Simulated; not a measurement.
**CH5B2NO: harmonic frequencies at the relaxed geometry in Python**

Aim: harmonic frequencies at the relaxed geometry, for CH5B2NO, run from a script. SMILES: BC=NBO.

Computed with an electronic-structure code, driven from Python. Level of theory: B3LYP/def2-SVP.

**1. Starting point**

Bond lengths: B1–C2 1.557 Å, C2–N3 1.308 Å, N3–B4 1.427 Å, B4–O5 1.464 Å, B1–H6 1.232 Å, B1–H7 1.159 Å, C2–H8 1.120 Å, B4–H9 1.259 Å, O5–H10 1.001 Å. Angles: B1–C2–N3 126.2°, B1–C2–H8 115.9°, N3–C2–H8 117.9°, C2–B1–H6 120.1°, C2–B1–H7 121.5°, H6–B1–H7 117.9°, C2–N3–B4 130.7°, N3–B4–O5 124.6°, N3–B4–H9 119.0°, O5–B4–H9 116.3°, B4–O5–H10 101.7°.

No structure file is read: the coordinates are typed or built in the script.

**2. Script**

freq_ch5b2no.py reads:

```python
# -*- coding: utf-8 -*-
"""Harmonic frequencies of CH5B2NO at its relaxed geometry."""

import warnings

import dft as az
from ase import Atoms
from ase.thermochemistry import IdealGasThermo
import numpy as np

GEOMETRY = """
B    -0.21190   -0.66040    1.72690
C     0.97120   -0.25320    0.79950
N     0.88170    0.10010   -0.45720
B    -0.25800    0.24590   -1.30320
O    -0.20260    0.63600   -2.71300
H    -1.37200   -0.57940    1.32000
H    -0.04510   -0.91770    2.84460
H     1.98950   -0.28370    1.26370
H    -1.40390    0.02860   -0.82800
H    -0.26580    1.63270   -2.65030
"""

warnings.simplefilter("ignore", az.DeckWarning)

ch5b2no = az.Crystal.molecule()
for line in GEOMETRY.strip().splitlines():
    symbol, *xyz = line.split()
    ch5b2no = ch5b2no.atom(symbol, [float(v) for v in xyz])

calculation = (
    ch5b2no.calculation()
    .basis(gaussian="def2-SVP")
    .functional("b3lyp")
)
symbols = [site.symbol for site in ch5b2no.cartesian_sites]
start = np.array([site.position_ang for site in ch5b2no.cartesian_sites], dtype=float)
report = calculation.relax(force_tolerance=0.003, max_steps=100).run(threads=1).report
end = np.array(report["positions_ang"])

print("bond        before    after (A)")
for i, j in [(0, 1), (0, 5), (0, 6), (1, 2), (1, 7), (2, 3), (3, 4), (3, 8), (4, 9)]:
    d0, d1 = (np.linalg.norm(xyz[i] - xyz[j]) for xyz in (start, end))
    print(f"{symbols[i]}{i}-{symbols[j]}{j}".ljust(10), f"{d0:8.4f} {d1:8.4f}")

# frequencies need a stationary point, so they are taken at the relaxed geometry
minimum = az.Crystal.molecule()
for symbol, xyz in zip(symbols, end):
    minimum = minimum.atom(symbol, xyz.tolist())
vibrating = (
    minimum.calculation()
    .basis(gaussian="def2-SVP")
    .functional("b3lyp")
    .phonons(temperatures=(200, 600, 100))
)
vib = vibrating.run(threads=1).report["vibrations"]
sums = vib["harmonic_sums"]
modes = [m["omega_inv_cm"] for m in sums["modes_at_gamma"] if m["rigid_motion"] == "no"]
print("frequencies (1/cm):", " ".join(f"{w:.0f}" for w in modes))
print("imaginary modes:", sum(w < 0 for w in modes), " zero-point energy:", round(sums["zero_point_energy_ev"], 4), "eV")
# rigid rotor and ideal gas, symmetry number taken as one
gas = IdealGasThermo(vib_energies=[w / 8065.544 for w in modes if w > 0], geometry="linear" if len(modes) == 3 * len(symbols) - 5 else "nonlinear",
                     atoms=Atoms(symbols, positions=end), symmetrynumber=1, spin=0.0)
print(f"H(298 K) - E = {gas.get_enthalpy(298.15, verbose=False):.4f} eV")
print(f"S(298 K, 1 bar) = {96485.33 * gas.get_entropy(298.15, 1e5, verbose=False):.1f} J/(mol K) with symmetry number 1")
```

**3. The calls as engine input**

The package turns the script's settings into the engine's input (first run):

```yaml
crystal:
  periodic: [false, false, false]
  atoms:
    - { symbol: B, position_ang: [-0.2119, -0.6604, 1.7269] }
    - { symbol: C, position_ang: [0.9712, -0.2532, 0.7995] }
    - { symbol: "N", position_ang: [0.8817, 0.1001, -0.4572] }
    - { symbol: B, position_ang: [-0.258, 0.2459, -1.3032] }
    - { symbol: O, position_ang: [-0.2026, 0.636, -2.713] }
    - { symbol: H, position_ang: [-1.372, -0.5794, 1.32] }
    - { symbol: H, position_ang: [-0.0451, -0.9177, 2.8446] }
    - { symbol: H, position_ang: [1.9895, -0.2837, 1.2637] }
    - { symbol: H, position_ang: [-1.4039, 0.0286, -0.828] }
    - { symbol: H, position_ang: [-0.2658, 1.6327, -2.6503] }
basis:
  gaussian:
    orbitals: def2-SVP
hamiltonian:
  xc: b3lyp
relax:
  f_tol: 0.003
  max_steps: 100
```

**4. Launch**

Launch:

```bash
$ python freq_ch5b2no.py
```

The program printed:

```text
bond        before    after (A)
B0-C1        1.5574   1.5556
B0-H5        1.2321   1.2056
B0-H6        1.1590   1.2054
C1-N2        1.3085   1.2612
C1-H7        1.1195   1.1071
N2-B3        1.4268   1.4011
B3-O4        1.4638   1.3666
B3-H8        1.2594   1.2066
O4-H9        1.0007   0.9659
frequencies (1/cm): 55 146 147 181 364 546 575 708 866 903 921 970 1028 1037 1162 1188 1327 1387 1884 2575 2612 2672 3021 3839
imaginary modes: 0  zero-point energy: 1.8668 eV
H(298 K) - E = 2.0748 eV
S(298 K, 1 bar) = 333.9 J/(mol K) with symmetry number 1
```

It took 6.3 min on 1 thread of Arm Neoverse V2, shared host; peak memory 0.31 GiB.

**5. What changed from run to run**

The engine's inputs for the other runs:

Run 2, against run 1:

```diff
@@ -4,10 +4,10 @@
-    - { symbol: B, position_ang: [-0.2119, -0.6604, 1.7269] }
-    - { symbol: C, position_ang: [0.9712, -0.2532, 0.7995] }
-    - { symbol: "N", position_ang: [0.8817, 0.1001, -0.4572] }
-    - { symbol: B, position_ang: [-0.258, 0.2459, -1.3032] }
-    - { symbol: O, position_ang: [-0.2026, 0.636, -2.713] }
-    - { symbol: H, position_ang: [-1.372, -0.5794, 1.32] }
-    - { symbol: H, position_ang: [-0.0451, -0.9177, 2.8446] }
-    - { symbol: H, position_ang: [1.9895, -0.2837, 1.2637] }
-    - { symbol: H, position_ang: [-1.4039, 0.0286, -0.828] }
-    - { symbol: H, position_ang: [-0.2658, 1.6327, -2.6503] }
+    - { symbol: B, position_ang: [-0.08453545437257423, -0.9884665162114717, 1.4658211766051334] }
+    - { symbol: C, position_ang: [0.845627140265016, 0.17659011544840642, 1.0214847435871008] }
+    - { symbol: "N", position_ang: [0.3151766459713026, 0.5585314214902733, -0.05709891236002599] }
+    - { symbol: B, position_ang: [-0.512247742655131, 0.8091228492754287, -1.1597265142231008] }
+    - { symbol: O, position_ang: [-0.2891875152038672, 0.2916415770894515, -2.4047720065667053] }
+    - { symbol: H, position_ang: [-1.0516474389188342, -0.7395610515270851, 2.1411941189043917] }
+    - { symbol: H, position_ang: [0.08946380318908008, -2.0951254180415253, 1.0208684605515745] }
+    - { symbol: H, position_ang: [1.7402147062914413, 0.6710649417347411, 1.4468146834738953] }
+    - { symbol: H, position_ang: [-1.4502986242523395, 1.555201649384192, -1.0211384378878692] }
+    - { symbol: H, position_ang: [0.4805344796859068, -0.29009956864240866, -2.4504473120843966] }
@@ -19,3 +19,5 @@
-relax:
-  f_tol: 0.003
-  max_steps: 100
+phonons:
+  temperatures:
+    t_min: 200.0
+    t_max: 600.0
+    t_step: 100.0
```

Lines on the test bed's own set-up are left out of the output.

A comment line of the script is reworded here; the code is as run.

**6. The engine's runs**

The 2 runs, in the order started:

```
run  kind of run  energy from run 2 (eV)  SCF cycles in all  CPU time (s)
  1   relaxation                  0.0000                499           250
  2      phonons                  0.0000                377           130
```

**7. How the relaxation of run 1 went**

Step by step:

```
step  E - E(step 1) (eV)  largest force component (eV/Å)
   1              0.0000                          3.1521
   2             -0.2456                          1.8183
   3             -0.3947                          0.6186
   4             -0.4781                          0.5434
   5             -0.5537                          0.5354
   6             -0.6424                          0.6545
   7             -0.7433                          1.3175
   8             -0.7131                          2.6746
   9             -0.8492                          0.8019
  10             -0.9392                          0.7726
  11             -1.0541                          1.0705
  12             -1.2281                          0.7618
  13             -1.3237                          0.4516
  14             -1.3503                          1.0432
  15             -1.4140                          0.5878
  16             -1.4790                          0.3952
  17             -1.5190                          0.4869
  18             -1.5411                          0.4246
  19             -1.5674                          0.5533
  20             -1.5684                          0.5368
  21             -1.5818                          0.2043
  22             -1.5862                          0.1215
  23             -1.5894                          0.1341
  24             -1.5910                          0.1286
  25             -1.5928                          0.0773
  26             -1.5922                          0.1426
  27             -1.5935                          0.0244
  28             -1.5936                          0.0362
  29             -1.5936                          0.0389
  30             -1.5938                          0.0170
  31             -1.5938                          0.0169
  32             -1.5938                          0.0250
  33             -1.5938                          0.0249
  34             -1.5939                          0.0154
  35             -1.5939                          0.0081
  36             -1.5939                          0.0092
  37             -1.5939                          0.0132
  38             -1.5939                          0.0174
  39             -1.5939                          0.0238
  40             -1.5940                          0.0369
  41             -1.5940                          0.0234
  42             -1.5940                          0.0285
  43             -1.5940                          0.0066
  44             -1.5941                          0.0107
  45             -1.5937                          0.1168
  46             -1.5460                          0.7549
  47             -1.5941                          0.0297
  48             -1.5941                          0.0408
  49             -1.5941                          0.0599
  50             -1.5943                          0.0212
  51             -1.5944                          0.0371
  52             -1.5944                          0.1049
  53             -1.5946                          0.0435
  54             -1.5949                          0.0666
  55             -1.5951                          0.1517
  56             -1.5950                          0.1606
  57             -1.5962                          0.0834
  58             -1.5978                          0.0490
  59             -1.5998                          0.1057
  60             -1.6031                          0.2776
  61             -1.6055                          0.3177
  62             -1.6059                          0.5824
  63             -1.6124                          0.1717
  64             -1.6143                          0.1683
  65             -1.6125                          0.1542
  66             -1.6158                          0.0306
  67             -1.6160                          0.0346
  68             -1.6162                          0.0224
  69             -1.6162                          0.0099
  70             -1.6162                          0.0038
  71             -1.6162                          0.0025
```

Step 1 is the start. Steps 8, 26, 45, 46, 49, 52, 56, 65 were tried and not accepted.

Before: Bond lengths: B1–C2 1.557 Å, C2–N3 1.308 Å, N3–B4 1.427 Å, B4–O5 1.464 Å, B1–H6 1.232 Å, B1–H7 1.159 Å, C2–H8 1.120 Å, B4–H9 1.259 Å, O5–H10 1.001 Å. Angles: B1–C2–N3 126.2°, B1–C2–H8 115.9°, N3–C2–H8 117.9°, C2–B1–H6 120.1°, C2–B1–H7 121.5°, H6–B1–H7 117.9°, C2–N3–B4 130.7°, N3–B4–O5 124.6°, N3–B4–H9 119.0°, O5–B4–H9 116.3°, B4–O5–H10 101.7°.

After: Bond lengths: B1–C2 1.556 Å, C2–N3 1.261 Å, N3–B4 1.401 Å, B4–O5 1.367 Å, B1–H6 1.206 Å, B1–H7 1.205 Å, C2–H8 1.107 Å, B4–H9 1.207 Å, O5–H10 0.966 Å. Angles: B1–C2–N3 102.7°, B1–C2–H8 135.1°, N3–C2–H8 122.2°, C2–B1–H6 119.0°, C2–B1–H7 119.7°, H6–B1–H7 120.8°, C2–N3–B4 167.3°, N3–B4–O5 123.6°, N3–B4–H9 118.6°, O5–B4–H9 117.8°, B4–O5–H10 113.7°.

**8. Vibrations**

Frequencies (cm⁻¹; negative: imaginary): 55, 146, 147, 181, 364, 546, 575, 708, 866, 903, 921, 970, 1028, 1037, 1162, 1188, 1327, 1387, 1884, 2575, 2612, 2672, 3021, 3839.

**9. Summary of results**

| quantity | value |
| --- | --- |
| runs compared | 2 |
| moves of the relaxation of run 1 | 62 |
| energy gained in run 1 | 1.616 eV |
| last largest force component of run 1 | 0.0025 eV/Å |
| highest frequency | 3839 cm⁻¹ |
| imaginary modes | 0 |
| zero-point energy | 1.867 eV |

**Reading.** Run 1: The relaxation took 62 moves; the largest shift is 2.175 Å, of atom 7 (H). So large a move can change the bonding: the results belong to the relaxed structure. All frequencies are real, so the geometry is a minimum. The values are harmonic; measured fundamentals also hold anharmonic shifts, mostly downward for stretches. What to keep in mind:
- The frequencies are harmonic and unscaled, in a modest basis. The result belongs to the one conformer reached from this start, and soft torsions count as harmonic oscillators.
- b3lyp holds the VWN-RPA fit, as in Gaussian; the form of ORCA and Turbomole is b3lyp5.
- The entropy takes a symmetry number of 1; a symmetric molecule's is lower by R ln(sigma).
